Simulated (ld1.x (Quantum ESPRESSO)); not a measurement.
# A PAW potential for Zn, from input to tests

Task: generate the file, and judge it by its errors in other configurations, its logarithmic derivatives, its ghosts and its cutoff.

Method: ld1.x (Quantum ESPRESSO) 7.5, PBE, scalar-relativistic.

## (1) Settings

Typed settings, in words:

```json
{"element": "zinc (Zn, Z = 30)", "type": "PAW", "frozen core": "[Ne]", "valence charge": "20", "reference configuration": "3s2 3p6 3d10 4s0 4p0 (charge +2)", "partial waves": "3s (bound): rcut 0.72, rcutus 0.76 bohr; 4s (bound, empty): rcut 0.72, rcutus 0.76 bohr; 3p (bound): rcut 1.12, rcutus 1.22 bohr; 4p (bound, empty): rcut 1.12, rcutus 1.22 bohr; 3d (bound): rcut 0.92, rcutus 1.26 bohr; 3d channel at -1.85 Ry: rcut 0.92, rcutus 1.26 bohr", "local potential": "all-electron potential smoothed inside 1.26 bohr (lloc = -1)", "core correction": "Bessel-smoothed model core inside 0.95 bohr", "augmentation charge": "BESSEL, radius 0.84 bohr"}
```

The outer shells as boxes (Hund's rule for the drawing; the calculation is spin-unpolarised):

```
[Ne] core
3s [↑↓]
3p [↑↓][↑↓][↑↓]
3d [↑↓][↑↓][↑↓][↑↓][↑↓]
4s [  ]
4p [  ][  ][  ]
```

The nodes and maxima of the atom's own shells, from an earlier all-electron run, set the scale for the radii.

All-electron outer shells of the reference configuration (PBE, scalar-relativistic, ld1.x):

```csv
shell,level (eV),outermost node (bohr),outermost maximum (bohr)
2p,-1024.59,–,0.15
3s,-150.11,0.28,0.59
3p,-104.31,0.25,0.59
3d,-30.86,–,0.57
4s,-23.03,0.84,1.89
4p,-15.66,0.91,2.31
4f,-3.63,–,6.93
```

## (2) Generating the potential

Zn.in reads:

```
 &input
   title='Zn', zed=30., rel=1, dft='PBE', iswitch=3,
   config='[Ar] 3d10 4s0 4p0',
   nld=3, rlderiv=1.40, eminld=-13.0, emaxld=5.0, deld=0.04
 /
 &inputp
   pseudotype=3, lpaw=.true., tm=.true., lloc=-1, rcloc=1.26,
   nlcc=.true., new_core_ps=.true., rcore=0.95,
   which_augfun='BESSEL', rmatch_augfun=0.84,
   file_pseudopw='Zn.UPF', file_wfcaegen='ae.wfc', file_wfcncgen='nc.wfc', file_beta='beta', file_chi='chi', file_wfcusgen='us.wfc'
 /
6
3S  1  0   2.00   0.00  0.72  0.76  0.0
4S  2  0   0.00   0.00  0.72  0.76  0.0
3P  2  1   6.00   0.00  1.12  1.22  0.0
4P  3  1   0.00   0.00  1.12  1.22  0.0
3D  3  2  10.00   0.00  0.92  1.26  0.0
3D  3  2   0.00  -1.85  0.92  1.26  0.0
 &test
   configts(1)='3s2 3p6 3d10 4s0 4p0'
 /
```

The run is started by

```console
$ ld1.x < Zn.in > Zn.out
```

Output in Zn.out (without the banner and most projector matrices):

```text
     Program LD1 v.7.5
     --------------------------- All-electron run ----------------------------

     Zn
     scalar relativistic calculation

     atomic number is 30.00
     dft =PBE   lsd =0 sic =0 latt =0  beta=0.20 tr2=1.0E-14
     Exchange-correlation= PBE
                           (   1   4   3   4   0   0   0)
     mesh =1201 r(mesh) =  99.36527 a.u. xmin = -7.00 dx = 0.01250
     1 Ry =  13.60569312 eV, c = 137.03599908

     n l     nl                  e(Ry)          e(Ha)          e(eV)
     1 0     1S 1( 2.00)      -701.6752      -350.8376     -9546.7768
     2 0     2S 1( 2.00)       -86.6442       -43.3221     -1178.8539
     2 1     2P 1( 6.00)       -75.3062       -37.6531     -1024.5927
     3 0     3S 1( 2.00)       -11.0331        -5.5166      -150.1132
     3 1     3P 1( 6.00)        -7.6665        -3.8332      -104.3080
     3 2     3D 1(10.00)        -2.2679        -1.1339       -30.8560
     4 0     4S 1( 0.00)        -1.6926        -0.8463       -23.0292
     4 1     4P 1( 0.00)        -1.1508        -0.5754       -15.6578

     final scf error:  5.9E-15 reached in  30 iterations

     Etot =   -3589.958585 Ry,   -1794.979293 Ha,  -48843.874834 eV

     Ekin =    3647.173216 Ry,    1823.586608 Ha,   49622.319549 eV
     Encl =   -8608.324907 Ry,   -4304.162454 Ha, -117122.226993 eV
     Eh   =    1513.352001 Ry,     756.676000 Ha,   20590.202907 eV
     Exc  =    -142.158895 Ry,     -71.079447 Ha,   -1934.170296 eV

     normalization and overlap integrals

     s(1S/1S) =  1.000000  <r> =   0.0503  <r2> =    0.0034  r(max) =   0.0329
     s(2S/2S) =  1.000000  <r> =   0.2262  <r2> =    0.0604  r(max) =   0.1894
     s(2P/2P) =  1.000000  <r> =   0.1983  <r2> =    0.0482  r(max) =   0.1513
     s(3S/3S) =  1.000000  <r> =   0.6817  <r2> =    0.5371  r(max) =   0.5908
     s(3P/3P) =  1.000000  <r> =   0.7139  <r2> =    0.6021  r(max) =   0.5908
     s(3D/3D) =  1.000000  <r> =   0.8803  <r2> =    1.0203  r(max) =   0.5691
     s(4S/4S) =  1.000000  <r> =   2.2177  <r2> =    5.5983  r(max) =   1.8895
     s(4P/4P) =  1.000000  <r> =   2.6963  <r2> =    8.3110  r(max) =   2.3078

     ------------------------ End of All-electron run ------------------------

     --------------------- Generating PAW atomic setup --------------------

      Generating local potential from pseudized AE potential:
      Matching radius rcloc =   1.2600

      Local pseudo, rcloc= 1.251 Estimated cut-off energy=    15.12 Ry

      Computing core charge for nlcc:

       r > 0.95 : true rho core
      Core charge pseudized with two Bessel functions
      Integrated core pseudo-charge :   0.02
      Wfc-us  3S rcutus= 0.759  Estimated cut-off energy=    84.44 Ry
      Wfc-us  4S rcutus= 0.759  Estimated cut-off energy=   113.45 Ry
      Wfc-us  3P rcutus= 1.220  Estimated cut-off energy=    56.89 Ry
      Wfc-us  4P rcutus= 1.220  Estimated cut-off energy=   107.45 Ry
      Wfc-us  3D rcutus= 1.251  Estimated cut-off energy=    74.36 Ry
      Wfc-us  3D rcutus= 1.251  Estimated cut-off energy=    77.91 Ry

     Required augmentation: BESSEL   radius:    0.840000
     Suggested rho cutoff for augmentation: 137.74 Ry

     Estimated PAW energy = -547.779835 Ryd

     The PAW screened D coefficients
     2.14505     0.74623     0.00000     0.00000     0.00000     0.00000
     0.74623     0.22353     0.00000     0.00000     0.00000     0.00000
     0.00000     0.00000    -5.64646    -0.71592     0.00000     0.00000
     0.00000     0.00000    -0.71592    -1.12291     0.00000     0.00000
     0.00000     0.00000     0.00000     0.00000    -3.27024    -1.81536
     0.00000     0.00000     0.00000     0.00000    -1.81536    -1.00547

     The PAW descreened D coefficients (US)
    -1.68396    -0.37170     0.00000     0.00000     0.00000     0.00000
    -0.37170    -0.10236     0.00000     0.00000     0.00000     0.00000
     0.00000     0.00000     2.05860    -2.51280     0.00000     0.00000
     0.00000     0.00000    -2.51280    -3.22991     0.00000     0.00000
     0.00000     0.00000     0.00000     0.00000     6.04060     3.56662
     0.00000     0.00000     0.00000     0.00000     3.56662     2.10496

     ------------------- End of pseudopotential generation -------------------

     [... the all-electron block is printed once more ...]


     Computing logarithmic derivative in   1.40857
     Computing logarithmic derivative in   1.40857
     Computing the partial wave expansion
     R is outside the sphere for l=    0 j= 0.00
     R is outside the sphere for l=    0 j= 0.00
     R is outside the sphere for l=    1 j= 0.00
     R is outside the sphere for l=    1 j= 0.00
     R is outside the sphere for l=    2 j= 0.00
     R is outside the sphere for l=    2 j= 0.00

     ---------------------- Testing the pseudopotential ----------------------

     Zn
     scalar relativistic calculation

     atomic number is 30.00   valence charge is 20.00
     dft = SLA  PW   PBX  PBC   lsd =0 sic =0 latt =0  beta=0.20 tr2=1.0E-14
     mesh =1201 r(mesh) =  99.36527 xmin = -7.00 dx = 0.01250

     n l     nl             e AE (Ry)        e PS (Ry)    De AE-PS (Ry)
     1 0     3S   1( 2.00)      -11.03312      -11.03312        0.00000
     2 1     3P   1( 6.00)       -7.66650       -7.66651        0.00001
     3 2     3D   1(10.00)       -2.26787       -2.26789        0.00001
     2 0     4S   1( 0.00)       -1.69262       -1.69261       -0.00001
     3 1     4P   1( 0.00)       -1.15083       -1.15081       -0.00001

     eps = 2.8E-15  iter =  4

     Etot =   -3589.958585 Ry,   -1794.979293 Ha,  -48843.874834 eV
     Etotps =  -547.779861 Ry,    -273.889930 Ha,   -7452.924685 eV

     Ekin =     500.231271 Ry,     250.115635 Ha,    6805.993160 eV
     Encl =   -1279.531856 Ry,    -639.765928 Ha,  -17408.917778 eV
     Ehrt =     373.679606 Ry,     186.839803 Ha,    5084.170044 eV
     Ecxc =    -142.158881 Ry,     -71.079441 Ha,   -1934.170111 eV
     (Ecc =      -0.007780 Ry,      -0.003890 Ha,      -0.105853 eV)

     ---------------------- End of pseudopotential test ----------------------
```

Run time: 2.8 s. Hardware: 1 thread of Intel Xeon Platinum 8488C, shared host. This counts the later configuration tests of the new file too.

All-electron and pseudo partial waves u(r) = r·R(r), from the program's wave files:

```csv
r (bohr),4s AE,4s PS
0.063,-0.0082,-0.0977
0.126,0.1898,-0.1895
0.189,0.1798,-0.2699
0.252,0.0447,-0.3341
0.315,-0.1143,-0.3788
0.378,-0.2417,-0.4018
0.441,-0.3181,-0.4022
0.504,-0.3432,-0.3807
0.567,-0.3256,-0.3389
0.630,-0.2764,-0.2796
0.693,-0.2057,-0.2060
0.756,-0.1222,-0.1222
0.819,-0.0324,-0.0324
0.882,0.0589,0.0589
0.945,0.1482,0.1482
1.008,0.2332,0.2332
1.071,0.3125,0.3125
1.134,0.3852,0.3852
1.197,0.4508,0.4508
1.260,0.5090,0.5090
1.323,0.5601,0.5601
1.386,0.6042,0.6042
1.449,0.6416,0.6416
1.512,0.6726,0.6726
1.575,0.6977,0.6977
1.638,0.7174,0.7174
```

## (3) Transferability test

Zn.test.in reads:

```
 &input
   title='Zn', zed=30., rel=1, dft='PBE', iswitch=2,
   config='[Ar] 3d10 4s0 4p0'
 /
 &test
   file_pseudo='Zn.UPF', nconf=8,
   configts(1)='3s2 3p6 3d10 4s0 4p0',
   configts(2)='3s2 3p6 3d10 4s2 4p0',
   configts(3)='3s2 3p6 3d10 4s1 4p0',
   configts(4)='3s2 3p6 3d9 4s0 4p0',
   configts(5)='3s2 3p6 3d10 4s1 4p1',
   configts(6)='3s2 3p6 3d9 4s2 4p0',
   configts(7)='3s2 3p6 3d9 4s2 4p1',
   configts(8)='3s2 3p6 3d10 4s0 4p2'
 /
```

The run is started by

```console
$ ld1.x < Zn.test.in > Zn.test.out
```

Zn.test.out, the pseudopotential blocks:

```text
     ---------------------- Testing the pseudopotential ----------------------

     Zn
     scalar relativistic calculation

     atomic number is 30.00   valence charge is 20.00
     dft =SLA  PW   PBX  PBC   lsd =0 sic =0 latt =0  beta=0.20 tr2=1.0E-14
     mesh =1201 r(mesh) =  99.36527 xmin = -7.00 dx = 0.01250

     n l     nl             e AE (Ry)        e PS (Ry)    De AE-PS (Ry)
     1 0     3S   1( 2.00)      -11.03312      -11.03312        0.00000
     2 1     3P   1( 6.00)       -7.66650       -7.66651        0.00001
     3 2     3D   1(10.00)       -2.26787       -2.26789        0.00001
     2 0     4S   1( 0.00)       -1.69262       -1.69261       -0.00001
     3 1     4P   1( 0.00)       -1.15083       -1.15081       -0.00001

     eps = 2.8E-15  iter =  4

     Etot =   -3589.958585 Ry,   -1794.979293 Ha,  -48843.874834 eV
     Etotps =  -547.779861 Ry,    -273.889930 Ha,   -7452.924685 eV

     Ekin =     500.231271 Ry,     250.115635 Ha,    6805.993160 eV
     Encl =   -1279.531856 Ry,    -639.765928 Ha,  -17408.917778 eV
     Ehrt =     373.679606 Ry,     186.839803 Ha,    5084.170044 eV
     Ecxc =    -142.158881 Ry,     -71.079441 Ha,   -1934.170111 eV
     (Ecc =      -0.007780 Ry,      -0.003890 Ha,      -0.105853 eV)

     ---------------------- End of pseudopotential test ----------------------

     ---------------------- Testing the pseudopotential ----------------------

     Zn
     [...]
     n l     nl             e AE (Ry)        e PS (Ry)    De AE-PS (Ry)
     1 0     3S   1( 2.00)       -9.49837       -9.49828       -0.00009
     2 1     3P   1( 6.00)       -6.12995       -6.12988       -0.00006
     3 2     3D   1(10.00)       -0.74529       -0.74533        0.00004
     2 0     4S   1( 2.00)       -0.43941       -0.43938       -0.00003
     3 1     4P   1( 0.00)       -0.08200       -0.08200       -0.00001

     eps = 1.1E-15  iter = 14

     Etot =   -3592.040867 Ry,   -1796.020433 Ha,  -48872.205716 eV
     Etotps =  -549.862300 Ry,    -274.931150 Ha,   -7481.257715 eV
     dEtot_ae =      -2.082281 Ry
     dEtot_ps =      -2.082439 Ry,   Delta E=       0.000158 Ry

     [...]
     ---------------------- End of pseudopotential test ----------------------

     ---------------------- Testing the pseudopotential ----------------------

     Zn
     [...]
     n l     nl             e AE (Ry)        e PS (Ry)    De AE-PS (Ry)
     1 0     3S   1( 2.00)      -10.20896      -10.20890       -0.00006
     2 1     3P   1( 6.00)       -6.84159       -6.84155       -0.00004
     3 2     3D   1(10.00)       -1.45234       -1.45237        0.00003
     2 0     4S   1( 1.00)       -1.02881       -1.02878       -0.00003
     3 1     4P   1( 0.00)       -0.57164       -0.57162       -0.00002

     eps = 4.9E-15  iter = 12

     Etot =   -3591.314101 Ry,   -1795.657050 Ha,  -48862.317563 eV
     Etotps =  -549.135487 Ry,    -274.567744 Ha,   -7471.368922 eV
     dEtot_ae =      -1.355516 Ry
     dEtot_ps =      -1.355626 Ry,   Delta E=       0.000111 Ry

     [...]
     ---------------------- End of pseudopotential test ----------------------

     ---------------------- Testing the pseudopotential ----------------------

     Zn
     [...]
     n l     nl             e AE (Ry)        e PS (Ry)    De AE-PS (Ry)
     1 0     3S   1( 2.00)      -12.57409      -12.57403       -0.00006
     2 1     3P   1( 6.00)       -9.19206       -9.19206       -0.00000
     3 2     3D   1( 9.00)       -3.72772       -3.72784        0.00013
     2 0     4S   1( 0.00)       -2.61361       -2.61355       -0.00006
     3 1     4P   1( 0.00)       -1.95828       -1.95843        0.00016

     eps = 1.9E-15  iter = 10

     Etot =   -3586.979404 Ry,   -1793.489702 Ha,  -48803.341013 eV
     Etotps =  -544.800388 Ry,    -272.400194 Ha,   -7412.386897 eV
     dEtot_ae =       2.979181 Ry
     dEtot_ps =       2.979472 Ry,   Delta E=      -0.000292 Ry

     [...]
     ---------------------- End of pseudopotential test ----------------------

     ---------------------- Testing the pseudopotential ----------------------

     Zn
     [...]
     n l     nl             e AE (Ry)        e PS (Ry)    De AE-PS (Ry)
     1 0     3S   1( 2.00)       -9.66343       -9.66338       -0.00005
     2 1     3P   1( 6.00)       -6.29548       -6.29546       -0.00003
     3 2     3D   1(10.00)       -0.90727       -0.90733        0.00006
     2 0     4S   1( 1.00)       -0.54398       -0.54396       -0.00002
     3 1     4P   1( 1.00)       -0.15440       -0.15439       -0.00001

     eps = 4.3E-15  iter = 14

     Etot =   -3591.667036 Ry,   -1795.833518 Ha,  -48867.119495 eV
     Etotps =  -549.488453 Ry,    -274.744227 Ha,   -7476.171272 eV
     dEtot_ae =      -1.708451 Ry
     dEtot_ps =      -1.708593 Ry,   Delta E=       0.000142 Ry

     [...]
     ---------------------- End of pseudopotential test ----------------------

     ---------------------- Testing the pseudopotential ----------------------

     Zn
     [...]
     n l     nl             e AE (Ry)        e PS (Ry)    De AE-PS (Ry)
     1 0     3S   1( 2.00)      -10.75763      -10.75746       -0.00017
     2 1     3P   1( 6.00)       -7.37658       -7.37647       -0.00011
     3 2     3D   1( 9.00)       -1.93404       -1.93419        0.00015
     2 0     4S   1( 2.00)       -1.16804       -1.16797       -0.00007
     3 1     4P   1( 0.00)       -0.65977       -0.65976       -0.00001

     eps = 4.7E-15  iter = 11

     Etot =   -3590.725187 Ry,   -1795.362593 Ha,  -48854.304978 eV
     Etotps =  -548.546405 Ry,    -274.273203 Ha,   -7463.354053 eV
     dEtot_ae =      -0.766601 Ry
     dEtot_ps =      -0.766544 Ry,   Delta E=      -0.000057 Ry

     [...]
     ---------------------- End of pseudopotential test ----------------------

     ---------------------- Testing the pseudopotential ----------------------

     Zn
     [...]
     n l     nl             e AE (Ry)        e PS (Ry)    De AE-PS (Ry)
     1 0     3S   1( 2.00)      -10.15994      -10.15967       -0.00027
     2 1     3P   1( 6.00)       -6.77861       -6.77843       -0.00019
     3 2     3D   1( 9.00)       -1.33743       -1.33750        0.00008
     2 0     4S   1( 2.00)       -0.63629       -0.63622       -0.00007
     3 1     4P   1( 1.00)       -0.19071       -0.19070       -0.00001

     eps = 9.0E-15  iter = 15

     Etot =   -3591.140966 Ry,   -1795.570483 Ha,  -48859.961944 eV
     Etotps =  -548.962232 Ry,    -274.481116 Ha,   -7469.011669 eV
     dEtot_ae =      -1.182381 Ry
     dEtot_ps =      -1.182372 Ry,   Delta E=      -0.000009 Ry

     [...]
     ---------------------- End of pseudopotential test ----------------------

     ---------------------- Testing the pseudopotential ----------------------

     Zn
     [...]
     n l     nl             e AE (Ry)        e PS (Ry)    De AE-PS (Ry)
     1 0     3S   1( 2.00)       -9.80112       -9.80110       -0.00002
     2 1     3P   1( 6.00)       -6.43349       -6.43349        0.00000
     3 2     3D   1(10.00)       -1.04121       -1.04126        0.00006
     2 0     4S   1( 0.00)       -0.62419       -0.62418       -0.00002
     3 1     4P   1( 2.00)       -0.21038       -0.21037       -0.00000

     eps = 8.8E-15  iter = 13

     Etot =   -3591.264871 Ry,   -1795.632436 Ha,  -48861.647761 eV
     Etotps =  -549.086267 Ry,    -274.543134 Ha,   -7470.699253 eV
     dEtot_ae =      -1.306286 Ry
     dEtot_ps =      -1.306407 Ry,   Delta E=       0.000121 Ry

     [...]
     ---------------------- End of pseudopotential test ----------------------
```

Excitation and ionisation energies from 3s2 3p6 3d10 4s0 4p0, with the error of the potential.

| valence configuration | charge | ΔE all-electron (eV) | error AE − PS (meV) |
| --- | --- | --- | --- |
| 3s2 3p6 3d10 4s2 4p0 | 0 | -28.331 | +2.1 |
| 3s2 3p6 3d10 4s1 4p0 | +1 | -18.443 | +1.5 |
| 3s2 3p6 3d9 4s0 4p0 | +3 | 40.534 | -4.0 |
| 3s2 3p6 3d10 4s1 4p1 | 0 | -23.245 | +1.9 |
| 3s2 3p6 3d9 4s2 4p0 | +1 | -10.430 | -0.8 |
| 3s2 3p6 3d9 4s2 4p1 | 0 | -16.087 | -0.1 |
| 3s2 3p6 3d10 4s0 4p2 | 0 | -17.773 | +1.6 |

## (4) Logarithmic derivatives

Taken from the files of the generation run. The phase is arctan(r·u′/u) with u = r·R, unwrapped, with energies in Ry. A pole is an energy at which the radial function vanishes at the test radius. The pseudo phase is shifted by a multiple of π to meet the all-electron one at the reference energy. Levels narrower than the energy grid can be missing from the poles. The last column is the largest difference on the grid between −1 and +1 Ry.

```tsv
channel	radius (bohr)	reference (Ry)	poles AE	poles PS	window around the reference with phases within 0.05 rad (Ry)	largest difference near zero (rad)
s	1.41	-1.69	-10.61	-10.61	the whole range	0.000
p	1.41	-1.15	-7.07	-7.07	the whole range	0.002
d	1.41	-2.27	-1.19	-1.19	the whole range	0.001
```

Phases (rad) along the scan:

| E (Ry) | p AE | p PS | s AE | s PS |
| --- | --- | --- | --- | --- |
| -13.00 | 1.325 | 1.324 | 1.249 | 1.249 |
| -12.04 | 1.304 | 1.304 | 1.081 | 1.081 |
| -11.08 | 1.274 | 1.274 | -1.251 | -1.251 |
| -10.12 | 1.222 | 1.222 | -1.668 | -1.668 |
| -9.16 | 1.095 | 1.094 | -1.745 | -1.744 |
| -8.20 | 0.121 | 0.118 | -1.787 | -1.786 |
| -7.24 | -1.519 | -1.519 | -1.821 | -1.821 |
| -6.28 | -1.693 | -1.693 | -1.855 | -1.855 |
| -5.32 | -1.764 | -1.764 | -1.893 | -1.892 |
| -4.36 | -1.814 | -1.814 | -1.939 | -1.939 |
| -3.40 | -1.861 | -1.861 | -2.000 | -2.000 |
| -2.44 | -1.912 | -1.913 | -2.085 | -2.085 |
| -1.48 | -1.977 | -1.977 | -2.215 | -2.215 |
| -0.52 | -2.066 | -2.066 | -2.432 | -2.432 |
| 0.44 | -2.200 | -2.201 | -2.811 | -2.812 |
| 1.40 | -2.425 | -2.430 | -3.369 | -3.369 |
| 2.36 | -2.824 | -2.842 | -3.865 | -3.865 |
| 3.32 | -3.405 | -3.442 | -4.164 | -4.164 |
| 4.28 | -3.898 | -3.937 | -4.337 | -4.337 |

## (5) Cutoff and ghost test in a Bessel basis

This step uses the generator's waves and projectors in a separate script. Basis: spherical Bessel functions vanishing at 20 bohr, q² up to the cutoff; potential fixed at the reference.

All-electron valence levels (Ry): 3s -11.0331, 4s -1.6926, 3p -7.6665, 4p -1.1508, 3d -2.2679. The lowest levels of each channel (Ry) by cutoff; the last column sums, over occupied levels, occupation times the distance from the level at 400 Ry. A positive value at high cutoff is not a bound level.

| cutoff (Ry) | s #1 | s #2 | p #1 | p #2 | d #1 | f #1 | Σ f·Δε (mRy) |
| --- | --- | --- | --- | --- | --- | --- | --- |
| 8 | -8.2530 | -1.3555 | -4.5400 | -0.8249 | -0.6640 | -0.2662 | 40370.4 |
| 21 | -10.5792 | -1.6432 | -7.2276 | -1.0197 | -0.9118 | -0.2664 | 17113.9 |
| 45 | -11.0109 | -1.6930 | -7.6578 | -1.0849 | -2.1513 | -0.2664 | 1274.4 |
| 70 | -11.0300 | -1.6934 | -7.6658 | -1.1330 | -2.2675 | -0.2664 | 25.9 |
| 100 | -11.0324 | -1.6935 | -7.6668 | -1.1504 | -2.2683 | -0.2664 | 7.8 |
| 120 | -11.0330 | -1.6935 | -7.6668 | -1.1507 | -2.2686 | -0.2664 | 2.9 |
| 180 | -11.0333 | -1.6935 | -7.6669 | -1.1511 | -2.2687 | -0.2664 | 1.0 |
| 230 | -11.0335 | -1.6935 | -7.6669 | -1.1512 | -2.2687 | -0.2664 | 0.3 |
| 400 | -11.0336 | -1.6935 | -7.6669 | -1.1512 | -2.2687 | -0.2664 | 0.0 |

The sum stays within 10 mRy from 100 Ry and within 1 mRy from 180 Ry. The sum leaves out empty levels, which can need more. Ghost test: no level below the all-electron spectrum of its channel (s, p, d, f tested).

## (6) Outcome

```
                                                quantity                              value
               cutoffs for 10 and 1 mRy, occupied levels                  100 Ry and 180 Ry
                                            bound ghosts                         none found
                            largest test error (AE − PS)  -4.0 meV, for 3s2 3p6 3d9 4s0 4p0
largest phase difference near zero energy, channels read                          0.002 rad
         lowest eigenvalue of the overlap (Bessel basis)                          0.122 (p)
```

By total energies transferability is very good: the largest error is 4.0 meV on 40.5 eV, for 3s2 3p6 3d9 4s0 4p0. It counts as hard, with 100 Ry needed at the looser tolerance. The slowest occupied level is 3s: taken alone it needs 110 Ry to come within 1 mRy, against 90 Ry for 3d. The Bessel-basis test finds no level below the valence levels. Near zero energy the phases of the channels with partial waves agree within 0.002 rad.
